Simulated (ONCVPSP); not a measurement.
**An ONCV potential for lutetium, from input to tests**

Aim: build the potential from the settings below, then test how well it stands in for the atom: other configurations, scattering, ghost states and the plane-wave cutoff that it needs.

The numbers are computed with ONCVPSP 4.0.1 (PBE, scalar-relativistic, spin-unpolarised reference atom).

## (1) The design

The settings as typed:

| Item | Value |
| --- | --- |
| element | lutetium (Lu, Z = 71) |
| type | optimised norm-conserving Vanderbilt (ONCV) |
| frozen core | [Kr] 4d10 |
| valence charge | 25 |
| reference configuration | 4f14 5s2 5p6 5d1 (charge +2) |
| partial waves | 5s: rc 1.95 bohr, ncon 4, nbas 7, qcut 5.8 1/bohr, 3 projectors, debl 3.7 Ha; 5p: rc 1.50 bohr, ncon 3, nbas 7, qcut 5.3 1/bohr, 3 projectors, debl 3.1 Ha; 5d: rc 2.90 bohr, ncon 3, nbas 7, qcut 6.2 1/bohr, 2 projectors, debl 0.8 Ha; 4f: rc 0.75 bohr, ncon 4, nbas 8, qcut 19.6 1/bohr, 2 projectors, debl 1.6 Ha |
| local potential | polynomial inside 0.45 bohr (lpopt 5, dvloc0 3 Ha) |
| core correction | Teter function, parameters optimised by the program |

An earlier all-electron run gives the scale for the radii.

All-electron outer shells of the reference configuration (PBE, scalar-relativistic, ld1.x):

| shell | level (eV) | outermost node (bohr) | outermost maximum (bohr) |
| --- | --- | --- | --- |
| 5s | -75.77 | 0.57 | 1.04 |
| 5p | -46.33 | 0.61 | 1.19 |
| 4f | -24.31 | – | 0.47 |
| 6s | -16.48 | 1.40 | 2.79 |
| 5d | -15.06 | 0.68 | 1.73 |
| 6p | -11.40 | 1.68 | 3.49 |

## (2) Generating the potential

Input file Lu.dat:

```
# ATOM AND REFERENCE CONFIGURATION
# atsym  z   nc   nv     iexc    psfile
  Lu 71.00    9    4        4      upf
#
#   n    l    f
    1    0    2.00
    2    0    2.00
    2    1    6.00
    3    0    2.00
    3    1    6.00
    3    2   10.00
    4    0    2.00
    4    1    6.00
    4    2   10.00
    4    3   14.00
    5    0    2.00
    5    1    6.00
    5    2    1.00
#
# PSEUDOPOTENTIAL AND OPTIMIZATION
# lmax
    3
#
#   l,   rc,      ep,       ncon, nbas, qcut
    0    1.95    0.00    4    7    5.80
    1    1.50    0.00    3    7    5.30
    2    2.90    0.00    3    7    6.20
    3    0.75    0.00    4    8   19.60
#
# LOCAL POTENTIAL
# lloc, lpopt,  rc(5),   dvloc0
    4    5    0.45    3.00
#
# VANDERBILT-KLEINMAN-BYLANDER PROJECTORs
# l, nproj, debl
    0    3    3.70
    1    3    3.10
    2    2    0.80
    3    2    1.60
#
# MODEL CORE CHARGE
# icmod, fcfact, rcfact
    4    0.60    0.00
#
# LOG DERIVATIVE ANALYSIS
# epsh1, epsh2, depsh
   -4.00    5.00    0.02
#
# OUTPUT GRID
# rlmax, drl
    6.00    0.01
#
# TEST CONFIGURATIONS
# ncnf
    4
# nvcnf
#   n    l    f
    5
    4    3   14.00
    5    0    2.00
    5    1    6.00
    5    2    1.00
    6    0    2.00
#
    5
    4    3   14.00
    5    0    2.00
    5    1    6.00
    5    2    1.00
    6    0    1.00
#
    4
    4    3   14.00
    5    0    2.00
    5    1    6.00
    5    2    0.00
#
    5
    4    3   14.00
    5    0    2.00
    5    1    6.00
    5    2    1.50
    6    0    1.50
#
```

On the command line:

```bash
$ oncvpsp.x < Lu.dat > Lu.out
```

What the program wrote to Lu.out (without the consistency checks and plot data):

```text
ONCVPSP  (Optimized Norm-Conservinng Vanderbilt PSeudopotential)
scalar-relativistic version 4.0.1

#   n    l    f        energy (Ha)
    1    0    2.00    -2.3248124E+03
    2    0    2.00    -3.9618304E+02
    2    1    6.00    -3.4856838E+02
    3    0    2.00    -9.0201119E+01
    3    1    6.00    -7.5915126E+01
    3    2   10.00    -5.8777169E+01
    4    0    2.00    -1.8389240E+01
    4    1    6.00    -1.3702775E+01
    4    2   10.00    -7.5927482E+00
    4    3   14.00    -8.9339711E-01
    5    0    2.00    -2.7846151E+00
    5    1    6.00    -1.7027028E+00
    5    2    1.00    -5.5354634E-01

Reference configufation results
  iterations    35
  all-electron total energy (Ha)   -1.45625856D+04

Begin loop to  construct optimized pseudo wave functions
and semi-local pseudopoentials for all angular momenta

WARNING wellstate: moderately localized bound state found for n= 6 l=  0
WARNING scattering state with energy  0.05000000
WARNING will be used for the first projector

   Wellstate for l =  0  n =  7
     eigenvalue =   0.0500
     asymptotic potential =   0.5500
     half-point radius =  4.9847

   Wellstate for l =  0  n =  9
     eigenvalue =   3.7500
     asymptotic potential =   4.2500
     half-point radius =  3.8367

Calculating optimized projector #   1

 for l=   0

    Fraction of norm inside rc  0.959811
    Optimizing pswf for qcut=   5.79 a_B^-1,  ecut=  16.78 Ha
    Residual kinetic energy error=  2.02D-05 Ha

    Energy error per electron        Cutoff
         Ha          eV             Ha
         0.01000     0.27211        8.59
         0.00100     0.02721       12.48
         0.00010     0.00272       15.03
         0.00001     0.00027       22.91

Calculating optimized projector #   2

 for l=   0

    Fraction of norm inside rc  0.071404
    Optimizing pswf for qcut=   5.79 a_B^-1,  ecut=  16.78 Ha
    Residual kinetic energy error=  5.17D-05 Ha

    Energy error per electron        Cutoff
         Ha          eV             Ha
         0.01000     0.27211        6.23
         0.00100     0.02721       12.49
         0.00010     0.00272       16.07
         0.00001     0.00027       34.88

Calculating optimized projector #   3

 for l=   0

    Fraction of norm inside rc  0.064641
    Optimizing pswf for qcut=   5.79 a_B^-1,  ecut=  16.78 Ha
    Residual kinetic energy error=  8.72D-04 Ha

    Energy error per electron        Cutoff
         Ha          eV             Ha
         0.01000     0.27211       12.25
         0.00100     0.02721       16.62
         0.00010     0.00272       30.10
         0.00001     0.00027       51.87

   Wellstate for l =  1  n =  7
     eigenvalue =   1.3973
     asymptotic potential =   1.8973
     half-point radius =  3.0829

   Wellstate for l =  1  n =  8
     eigenvalue =   4.4973
     asymptotic potential =   4.9973
     half-point radius =  2.8567

Calculating optimized projector #   1

 for l=   1

    Fraction of norm inside rc  0.639312
    Optimizing pswf for qcut=   5.30 a_B^-1,  ecut=  14.07 Ha
    Residual kinetic energy error=  1.61D-03 Ha

    Energy error per electron        Cutoff
         Ha          eV             Ha
         0.01000     0.27211        6.88
         0.00100     0.02721       22.25
         0.00010     0.00272       76.00

Calculating optimized projector #   2

 for l=   1

    Fraction of norm inside rc  0.047526
    Optimizing pswf for qcut=   5.30 a_B^-1,  ecut=  14.07 Ha
    Residual kinetic energy error=  1.34D-03 Ha

    Energy error per electron        Cutoff
         Ha          eV             Ha
         0.01000     0.27211        7.01
         0.00100     0.02721       15.21
         0.00010     0.00272       45.62
         0.00001     0.00027       84.93

Calculating optimized projector #   3

 for l=   1

    Fraction of norm inside rc  0.041827
    Optimizing pswf for qcut=   5.30 a_B^-1,  ecut=  14.07 Ha
    Residual kinetic energy error=  8.49D-03 Ha

    Energy error per electron        Cutoff
         Ha          eV             Ha
         0.01000     0.27211       12.97
         0.00100     0.02721       20.36
         0.00010     0.00272       58.24
         0.00001     0.00027      123.00

   Wellstate for l =  2  n =  7
     eigenvalue =   0.2465
     asymptotic potential =   0.7465
     half-point radius =  7.5286

Calculating optimized projector #   1

 for l=   2

    Fraction of norm inside rc  0.781940
    Optimizing pswf for qcut=   6.19 a_B^-1,  ecut=  19.19 Ha
    Residual kinetic energy error=  6.77D-10 Ha

    Energy error per electron        Cutoff
         Ha          eV             Ha
         0.01000     0.27211        7.49
         0.00100     0.02721       10.15
         0.00010     0.00272       12.34
         0.00001     0.00027       14.12

Calculating optimized projector #   2

 for l=   2

    Fraction of norm inside rc  0.113222
    Optimizing pswf for qcut=   6.19 a_B^-1,  ecut=  19.19 Ha
    Residual kinetic energy error=  2.27D-09 Ha

    Energy error per electron        Cutoff
         Ha          eV             Ha
         0.01000     0.27211        6.94
         0.00100     0.02721        9.86
         0.00010     0.00272       12.30
         0.00001     0.00027       14.26

   Wellstate for l =  3  n =  5
     eigenvalue =   0.7066
     asymptotic potential =   1.2066
     half-point radius =  2.7143

Calculating optimized projector #   1

[... 79 lines left out ...]

         1.500  2.000  2.500  3.000  3.500  4.000  4.500  5.000  5.500  6.000

  1.0    4.968  4.801  4.641  4.486  4.336  4.192  4.054  3.922  3.797  3.679
  1.1    4.766  4.546  4.339  4.142  3.956  3.779  3.612  3.456  3.309  3.171
  1.2    4.553  4.283  4.033  3.800  3.584  3.384  3.199  3.028  2.872  2.729
  1.3    4.344  4.031  3.750  3.495  3.266  3.060  2.877  2.716  2.575  2.454
  1.4    4.155  3.817  3.526  3.274  3.060  2.881  2.734  2.618  2.530  2.468
  1.5    4.006  3.672  3.404  3.192  3.032  2.919  2.846  2.809  2.803  2.821
  1.6    3.921  3.629  3.424  3.294  3.224  3.206  3.228  3.281  3.357  3.450
  1.7    3.922  3.714  3.613  3.592  3.632  3.715  3.828  3.961  4.106  4.258
  1.8    4.025  3.939  3.964  4.063  4.209  4.383  4.573  4.769  4.968  5.164
  1.9    4.235  4.294  4.451  4.662  4.900  5.148  5.397  5.641  5.879  6.107

Nelder-Mead iteration
 converged in  34 steps
amplitude prefactor, scale prefactor
   42.9413    0.9653

Optimized Teter model core charge

d2excps - pseudofunction derivatives with core correction

   -2.070050D-02   -1.404045D-02   -9.791571D-03   -3.340114D-03
   -1.404036D-02   -2.267346D-02   -2.155017D-02   -9.924799D-03
   -9.791445D-03   -2.154999D-02   -2.399739D-02   -1.570926D-02
   -3.339992D-03   -9.924367D-03   -1.570923D-02   -2.561642D-02

rms 2nd derivative error    1.546509E-03

Pseudoatom total energy -274.843550

Diagnostic tests using Vanderbilt-Kleinman-Bylander pseudopotentials
  1 or more projectors used as specified by nproj input data

   l    rcore       rmatch      e in        delta e   norm test  slope test

   0   1.9520065   2.0112737  -2.7846151   0.0000016   1.0001872   1.0001775
   0   1.9520065   2.0112737   0.0500000   0.0000146   1.0002105   1.0002105
   0   1.9520065   2.0112737   3.7500000  -0.0000209   1.0005607   1.0005607

   1   1.5002724   1.5458239  -1.7027028   0.0001194   1.0001547   1.0003374
   1   1.5002724   1.5458239   1.3972972  -0.0000151   1.0004693   1.0004693
   1   1.5002724   1.5458239   4.4972972   0.0004355   1.0004544   1.0004544

   2   2.9143786   3.0028655  -0.5535463  -0.0000015   1.0000455   1.0000464
   2   2.9143786   3.0028655   0.2464537   0.0000036   1.0001050   1.0001050

   3   0.7540538   0.7769485  -0.8933971   0.0001549   1.0004769   1.0003150
   3   0.7540538   0.7769485   0.7066029  -0.0000669   1.0008738   1.0008738

 Testing for bound ghosts
   n   l    E NL Schr. Eq   E Basis Diag.   E Cutoff

       0                      -45.855611     69.47  WARNING - GHOST(-)
   1   0       -2.784613       -2.784596     69.47

       1                      -20.865389    134.32  WARNING - GHOST(-)
   2   1       -1.702583       -1.702348    134.32

       2                      -14.926417     30.44  WARNING - GHOST(-)
   3   2       -0.553548       -0.553464     30.44

   4   3       -0.893242       -0.867046    682.99

 Testing for highly-localized positive-energy ghosts
       l    <radius>/rc     E Basis Diag.   E Cutoff

       0        0.215975        5.022614     69.47  WARNING - GHOST(+)

Test configuration 0

   n   l     f        eae           eps        diff
   1   0  2.0000-2324.81237825
   2   0  2.0000 -396.18303970
   2   1  6.0000 -348.56837581
   3   0  2.0000  -90.20111884
   3   1  6.0000  -75.91512588
   3   2 10.0000  -58.77716856
   4   0  2.0000  -18.38923957
   4   1  6.0000  -13.70277486
   4   2 10.0000   -7.59274822
   4   3 14.0000   -0.89339711   -0.89324224    1.55D-04
   5   0  2.0000   -2.78461510   -2.78461346    1.65D-06
   5   1  6.0000   -1.70270275   -1.70258338    1.19D-04
   5   2  1.0000   -0.55354634   -0.55354787   -1.54D-06

    Total energies and differences
      AE_ref= -1.45625856D+04  AE_tst= -1.45625856D+04  dif=  0.00D+00
      PS_ref= -2.74843550D+02  PS_tst= -2.74843550D+02  dif=  6.25D-13
      PSP excitation error= -6.25D-13

Test configuration 1

psatom: WARNING lschvkbb convergence error n,l,iter=   3   2  52
ea(ii),et,emin,emax -7.787536E-02 -7.008783E-02 -7.008783E-02 -7.008783E-02
run_config: WARNING for fully non-local PS atom, stg. 2
 WARNING no output for configuration 2

Test configuration 2

   n   l     f        eae           eps        diff
   1   0  2.0000-2324.51635311
   2   0  2.0000 -395.88900639
   2   1  6.0000 -348.27421229
   3   0  2.0000  -89.90819034
   3   1  6.0000  -75.62217856
   3   2 10.0000  -58.48417305
   4   0  2.0000  -18.09594391
   4   1  6.0000  -13.40936529
   4   2 10.0000   -7.29926503
   4   3 14.0000   -0.60010037   -0.59860602    1.49D-03
   5   0  2.0000   -2.49061525   -2.49044214    1.73D-04
   5   1  6.0000   -1.41031480   -1.41026823    4.66D-05
   5   2  1.0000   -0.28920603   -0.28930890   -1.03D-04
   6   0  1.0000   -0.37522948   -0.37518928    4.02D-05

    Total energies and differences
      AE_ref= -1.45625856D+04  AE_tst= -1.45630736D+04  dif= -4.88D-01
      PS_ref= -2.74843550D+02  PS_tst= -2.75331678D+02  dif= -4.88D-01
      PSP excitation error=  1.33D-04

Test configuration 3

   n   l     f        eae           eps        diff
   1   0  2.0000-2325.25059025
   2   0  2.0000 -396.62259428
   2   1  6.0000 -349.00808701
   3   0  2.0000  -90.63609532
   3   1  6.0000  -76.35015210
   3   2 10.0000  -59.21289324
   4   0  2.0000  -18.82524427
   4   1  6.0000  -14.13938267
   4   2 10.0000   -8.03027911
   4   3 14.0000   -1.33052610   -1.32634962    4.18D-03
   5   0  2.0000   -3.22314068   -3.22077164    2.37D-03
   5   1  6.0000   -2.13007976   -2.12946689    6.13D-04

    Total energies and differences
      AE_ref= -1.45625856D+04  AE_tst= -1.45618522D+04  dif=  7.33D-01
      PS_ref= -2.74843550D+02  PS_tst= -2.74110125D+02  dif=  7.33D-01
      PSP excitation error= -1.52D-05

Test configuration 4

   n   l     f        eae           eps        diff
   1   0  2.0000-2324.25017132
   2   0  2.0000 -395.62296279
   2   1  6.0000 -348.00812637
   3   0  2.0000  -89.64293407
   3   1  6.0000  -75.35691181
   3   2 10.0000  -58.21880642
   4   0  2.0000  -17.83033703
   4   1  6.0000  -13.14362325
   4   2 10.0000   -7.03332881
   4   3 14.0000   -0.33402816   -0.33275852    1.27D-03
   5   0  2.0000   -2.22328423   -2.22342093   -1.37D-04
   5   1  6.0000   -1.14469433   -1.14465633    3.80D-05
   5   2  1.5000   -0.05537196   -0.05541966   -4.77D-05
   6   0  1.5000   -0.16614316   -0.16609479    4.84D-05

    Total energies and differences
      AE_ref= -1.45625856D+04  AE_tst= -1.45632899D+04  dif= -7.04D-01
      PS_ref= -2.74843550D+02  PS_tst= -2.75548000D+02  dif= -7.04D-01
      PSP excitation error=  1.46D-04
```

Run time: 12 s. Hardware: 1 thread of Intel Xeon Platinum 8375C at 2.90GHz, shared host.

The projector energies used in the s channel were -2.785, 0.050, 3.750 Ha; the program set a typed value aside.

Partial waves on a coarse radial grid (AE all-electron, PS pseudo):

```
r (bohr)    5p AE   5p PS
   0.145   0.3234  0.0334
   0.290  -0.2417  0.1269
   0.435  -0.4716  0.2657
   0.580  -0.0994  0.4332
   0.725   0.3712  0.6067
   0.870   0.7176  0.7578
   1.015   0.9087  0.8676
   1.160   0.9759  0.9318
   1.305   0.9598  0.9437
   1.450   0.8946  0.8941
   1.595   0.8046  0.8045
   1.740   0.7057  0.7056
   1.885   0.6077  0.6076
   2.030   0.5161  0.5161
   2.175   0.4337  0.4336
   2.320   0.3613  0.3613
   2.465   0.2990  0.2990
   2.610   0.2460  0.2460
   2.755   0.2014  0.2014
   2.900   0.1643  0.1643
   3.045   0.1335  0.1335
   3.190   0.1081  0.1081
   3.335   0.0873  0.0873
   3.480   0.0703  0.0703
   3.625   0.0565  0.0565
   3.770   0.0453  0.0453
```

Densities times 4π (e/bohr³); a dash where the program caps the true core:

```
r (bohr)  pseudo valence  true core  model core
   0.145           8.109          –        1286
   0.435           133.3      244.9       404.5
   0.725           33.29      32.68       27.88
   1.015           12.85      2.446     0.01362
   1.305           6.079     0.1812    0.004463
   1.595           2.624    0.01423   0.0008651
   1.885           1.057   0.001178   0.0001463
   2.175           0.429  0.0001015           0
   2.465          0.1821  8.994e-06           0
   2.755         0.08252  8.402e-07           0
   3.045         0.04013      1e-07           0
   3.335         0.02079          0           0
   3.625         0.01131          0           0
```

## (3) The configuration tests of the same run

1 test gave no usable energy difference (4f14 5s2 5p6 5d1 6s2).

Energies count from the reference configuration 4f14 5s2 5p6 5d1; the error is all-electron less pseudo.

| valence configuration | charge | ΔE all-electron (eV) | error AE − PS (meV) |
| --- | --- | --- | --- |
| 4f14 5s2 5p6 5d1 6s1 | +1 | -13.279 | +3.6 |
| 4f14 5s2 5p6 5d0 | +3 | 19.957 | -0.4 |
| 4f14 5s2 5p6 5d1.5 6s1.5 | 0 | -19.165 | +4.0 |

## (4) Does it scatter like the atom?

Taken from the files of the generation run. The phase is arctan(r·R′/R) of the radial function R, unwrapped, with energies in Ha. A pole is an energy at which the radial function vanishes at the test radius. The pseudo phase is shifted by a multiple of π to meet the all-electron one at the reference energy. Levels narrower than the energy grid can be missing from the poles. The last column is the largest difference on the grid between −0.5 and +0.5 Ha.

| channel | radius (bohr) | reference (Ha) | poles AE | poles PS | window around the reference with phases within 0.05 rad (Ha) | largest difference near zero (rad) |
| --- | --- | --- | --- | --- | --- | --- |
| s | 1.98 | -2.78 | -2.52, 4.06 | -2.52, 4.06 | the whole range | 0.000 |
| p | 1.52 | -1.70 | 0.46 | 0.46 | the whole range | 0.000 |
| d | 2.95 | -0.55 | -0.29, 2.21 | -0.29, 2.22 | below 3.8 | 0.000 |
| f | 0.76 | -0.89 | 3.18 | 3.18 | the whole range | 0.000 |

Phases (rad) along the scan:

```
E (Ha)    s AE    s PS    d AE    d PS
 -3.98   1.189   1.189   1.423   1.423
 -3.50   0.979   0.979   1.409   1.409
 -3.02  -0.652  -0.652   1.391   1.391
 -2.54  -1.562  -1.562   1.366   1.366
 -2.06  -1.731  -1.731   1.328   1.328
 -1.58  -1.839  -1.839   1.256   1.256
 -1.10  -1.963  -1.963   1.046   1.046
 -0.62  -2.169  -2.169  -0.925  -0.925
 -0.14  -2.625  -2.625  -1.687  -1.687
  0.34  -3.508  -3.508  -2.165  -2.165
  0.82  -4.113  -4.113  -4.072  -4.072
  1.30  -4.366  -4.366  -4.522  -4.521
  1.78  -4.492  -4.492  -4.646  -4.646
  2.26  -4.568  -4.568  -4.719  -4.718
  2.74  -4.619  -4.619  -4.787  -4.785
  3.22  -4.659  -4.659  -4.893  -4.887
  3.70  -4.691  -4.691  -5.295  -5.266
  4.18  -4.719  -4.720  -7.348  -7.348
  4.66  -4.747  -4.747  -7.676  -7.685
```

## (5) Plane-wave cutoff and ghosts

From the same output: the cutoffs (Ha) at which the residual kinetic energy of the hardest occupied pseudo-wave falls to 1 and 0.1 mHa per electron are 190 Ha and 454 Ha.

The program's own ghost test: GHOST(-) flagged for s at -1247.8 eV, p at -567.8 eV, d at -406.2 eV; GHOST(+) flagged for s at 136.7 eV.

Cutoff (Ha) at which the first wave of each channel reaches a given error (Ha per electron):

```
  error     s      p     d      f
1.0e-02   8.6    6.9   7.5  167.2
3.2e-03  10.7    9.0   8.8  178.1
1.0e-03  12.5   22.2  10.2  189.7
3.2e-04  13.7   63.3  11.2  309.7
1.0e-04  15.0   76.0  12.3  454.1
3.2e-05  16.8  104.9  13.2  496.3
```

## (6) Summary of results

| quantity | value |
| --- | --- |
| cutoffs for 1 and 0.1 mHa per electron, occupied waves | 190 Ha and 454 Ha |
| bound ghosts | s at -1247.79 eV, p at -567.78 eV, d at -406.17 eV |
| GHOST(+) flags | s at 137 eV |
| largest test error (AE − PS) | +4.0 meV, for 4f14 5s2 5p6 5d1.5 6s1.5 (1 test unsolved) |
| largest phase difference near zero energy, channels read | 0.000 rad |
| rms error of d²Exc/dn², without and with the model core | 5.62 and 1.55 mHa |
| projector energies reset by the program | s: -2.785, 0.050, 3.750 Ha |

**Reading.** It has a bound ghost (s, p, d), a state that the atom doesn't have, and that rules the file out. The worst unpolarised test, 4f14 5s2 5p6 5d1.5 6s1.5, is off by 4.0 meV on 19.2 eV; by total energies transferability rates as very good where solved. Atomic tests can pass in spite of a ghost, since they solve only for the levels asked. Of the tests 1 gave no usable energy difference, which is a warning in itself. It counts as very hard, with 190 Ha needed at the looser tolerance. At the looser tolerance the 4f wave is the slowest; 5p needs 22 Ha. Near zero energy the phases of the channels with partial waves agree within 0.001 rad. The program also flags highly localised states, GHOST(+) (s). All of this concerns the isolated atom, not yet a solid.
